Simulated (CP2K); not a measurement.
# PM3 run of C2H5NSi (SMILES C[SiH2]C#N)

What is the vertical ionisation energy of C2H5NSi at PM3? 

The results are computed with CP2K 2026.2.

6 further runs of the same task are left out: 4 that didn't finish, 2 set aside as unsound or not needed.

### Step 1. The structure to begin with

C2H5NSi has 9 atoms, charge 0, and is taken as a singlet. As SMILES, `C[SiH2]C#N`. Geometry: relaxed at PBE0-D4/def2-TZVP.

Bond lengths: C1–Si2 1.859 Å, Si2–C3 1.855 Å, C3–N4 1.152 Å, C1–H5 1.092 Å, C1–H6 1.092 Å, C1–H7 1.092 Å, Si2–H8 1.482 Å, Si2–H9 1.482 Å. Some angles: C1–Si2–C3 108.8°, Si2–C3–N4 178.8°, C1–Si2–H8 112.7°, C1–Si2–H9 112.7°, C3–Si2–H8 106.1°, C3–Si2–H9 106.1°, Si2–C1–H5 110.7°, Si2–C1–H6 110.7°, Si2–C1–H7 110.1°, H8–Si2–H9 110.0°.

### Step 2. The energy at PM3

File molecule.xyz:

```xyz
9

C     -0.672000     0.931100    -0.497500
Si    -0.146800    -0.554600     0.488300
C      1.638300    -0.910100     0.129800
N      2.747300    -1.112400    -0.107600
H     -0.554100     0.746100    -1.566800
H     -0.072800     1.803400    -0.229800
H     -1.721900     1.160400    -0.300900
H     -0.893300    -1.779400     0.117000
H     -0.236400    -0.330800     1.950300
```

File mol.inp:

```
&global
  project mol
  run_type ENERGY
  print_level MEDIUM
&end
&force_eval
  method QUICKSTEP
  &dft
    &qs
      method PM3
      eps_default 1.0E-10
      &se
        &coulomb
          cutoff [angstrom] 50
          rc_range [angstrom] 0
        &end
        &exchange
          cutoff [angstrom] 50
          rc_range [angstrom] 0
        &end
      &end
    &end
    &poisson
      periodic NONE
      poisson_solver ANALYTIC
    &end
    &scf
      scf_guess ATOMIC
      eps_scf 1.0E-06
      max_scf 100
      added_mos 8
      &diagonalization
        algorithm STANDARD
      &end
      &mixing
        method DIRECT_P_MIXING
        alpha 0.4
      &end
    &end
    &print
      &moments
        periodic F
        reference COM
        max_moment 1
      &end
      &mo ON
        energies T
        occupation_numbers T
        ndigits 6
        &each
          qs_scf 0
        &end
        add_last NUMERIC
      &end
      &hirshfeld OFF
      &end
    &end
  &end
  &subsys
    &cell
      abc 14.5 13.6 13.5
      periodic NONE
    &end
    &topology
      coord_file_name molecule.xyz
      coord_file_format XYZ
      &center_coordinates
      &end
    &end
  &end
&end
```

Run with:

```console
$ OMP_NUM_THREADS=1 cp2k.psmp -i mol.inp -o mol.out
```

Output:

```text
CP2K| version string:                                       CP2K version 2026.2
[...]
 GLOBAL| Method name                                                        CP2K
[...]
 GLOBAL| Run type                                                         ENERGY
[...]
                             - Atoms:                                          9
[...]
                             - Spherical basis functions:                     21
[...]
 Number of electrons:                                                         22
[...]
     1 P_Mix/Diag. 0.40E+00    0.0     0.92737979       -14.5621325050 -1.46E+01
[...]
    15 DIIS/Diag.  0.13E-06    0.0     0.00000020       -20.1576884669 -2.96E-12
  *** SCF run converged in    15 steps ***
  Core-core repulsion energy [eV]:                           1065.17768255560554
  Core Hamiltonian energy [eV]:                              -823.97133485949439
  Two-electron integral energy [eV]:                        -1579.44989246105547
  Electronic energy [eV]:                                   -1613.69628109002201
  Total energy [eV]:                                         -548.51859853441670
  Atomic reference energy [eV]:                               548.94657104996202
  Heat of formation [kcal/mol]:                                 9.86928144741252
[...]
 SE_DIPOLE| Moment [Debye]          3.54559800      -1.08382108      -0.41357920
 SE_DIPOLE| Derivative [a.u.]       0.00000000       0.00000000       0.00000000
 ENERGY| Total FORCE_EVAL ( QS ) energy [hartree]            -20.157688466926569
[...]
```

It took 0.22 s on 1 thread of Arm Neoverse V2, shared host.

### Step 3. The doublet cation

molecule.xyz is that of step 2.

File gas.inp:

```
&FORCE_EVAL
    METHOD QS
    &DFT
        CHARGE 1
        MULTIPLICITY 2
        UKS T
        &QS
            METHOD PM3
            EPS_DEFAULT 1.0E-10
            &SE
                &COULOMB
                    CUTOFF [angstrom] 50
                    RC_RANGE [angstrom] 0
                &END COULOMB
                &EXCHANGE
                    CUTOFF [angstrom] 50
                    RC_RANGE [angstrom] 0
                &END EXCHANGE
            &END SE
        &END QS
        &POISSON
            PERIODIC NONE
            POISSON_SOLVER ANALYTIC
        &END POISSON
        # self-consistent field
        &SCF
            SCF_GUESS ATOMIC
            EPS_SCF 1.0E-06
            MAX_SCF 100
            ADDED_MOS 8
            &DIAGONALIZATION
                ALGORITHM STANDARD
            &END DIAGONALIZATION
            &MIXING
                METHOD DIRECT_P_MIXING
                ALPHA 0.4
            &END MIXING
        &END SCF
        # extra output
        &PRINT
            &MOMENTS
                PERIODIC F
                REFERENCE COM
                MAX_MOMENT 1
            &END MOMENTS
            &MO ON
                ENERGIES T
                OCCUPATION_NUMBERS T
                NDIGITS 6
                &EACH
                    QS_SCF 0
                &END EACH
                ADD_LAST NUMERIC
            &END MO
            &HIRSHFELD OFF
            &END HIRSHFELD
        &END PRINT
    &END DFT
    # atoms, cell and kinds
    &SUBSYS
        # vacuum box
        &CELL
            ABC 14.5 13.6 13.5
            PERIODIC NONE
        &END CELL
        &TOPOLOGY
            COORD_FILE_NAME molecule.xyz
            COORD_FILE_FORMAT XYZ
            &CENTER_COORDINATES
            &END CENTER_COORDINATES
        &END TOPOLOGY
    &END SUBSYS
&END FORCE_EVAL

&GLOBAL
    PROJECT gas
    RUN_TYPE ENERGY
    PRINT_LEVEL MEDIUM
&END GLOBAL
```

Run with:

```console
$ OMP_NUM_THREADS=1 cp2k.psmp gas.inp > gas.out
```

Output:

```text
CP2K| version string:                                       CP2K version 2026.2
[...]
 GLOBAL| Method name                                                        CP2K
[...]
 GLOBAL| Run type                                                         ENERGY
[...]
                             - Atoms:                                          9
[...]
                             - Spherical basis functions:                     21
[...]
 Number of electrons:                                                         11
[...]
     1 P_Mix/Diag. 0.40E+00    0.0     0.46399694       -14.1929946154 -1.42E+01
[...]
    25 DIIS/Diag.  0.41E-06    0.0     0.00000090       -19.7585563511 -8.15E-12
  *** SCF run converged in    25 steps ***
  Core-core repulsion energy [eV]:                           1065.17768255560554
  Core Hamiltonian energy [eV]:                              -799.41669588749915
  Two-electron integral energy [eV]:                        -1606.83729598025025
  Electronic energy [eV]:                                   -1602.83534387762438
  Total energy [eV]:                                         -537.65766132201884
  Atomic reference energy [eV]:                               548.94657104996202
  Heat of formation [kcal/mol]:                               260.32846337699954
[...]
 SE_DIPOLE| Moment [Debye]          5.49005323      -0.16014981      -1.84132305
 SE_DIPOLE| Derivative [a.u.]       0.00000000       0.00000000       0.00000000
 ENERGY| Total FORCE_EVAL ( QS ) energy [hartree]            -19.758556351130810
[...]
```

Wall time 0.26 s (1 thread of Arm Neoverse V2, shared host).

### Step 4. What came out

Level: PM3.

| quantity | value |
| --- | --- |
| singlet C2H5NSi: total energy | -20.15769 Eh |
| singlet C2H5NSi: dipole moment | 3.73 D |
| singlet C2H5NSi: HOMO energy | -11.18 eV |
| singlet C2H5NSi: LUMO energy | 0.05 eV |
| singlet C2H5NSi: HOMO–LUMO gap | 11.23 eV |
| singlet C2H5NSi: heat of formation | 9.9 kcal/mol |
| doublet cation: total energy | -19.75856 Eh |
| doublet cation: HOMO energy (highest over α and β) | -16.13 eV |
| doublet cation: LUMO energy (lowest over α and β) | -10.57 eV |
| doublet cation: heat of formation | 260.3 kcal/mol |
| vertical ionisation energy (to the doublet cation) | 10.861 eV |

Removing an electron at fixed nuclei costs 10.86 eV (250 kcal/mol).
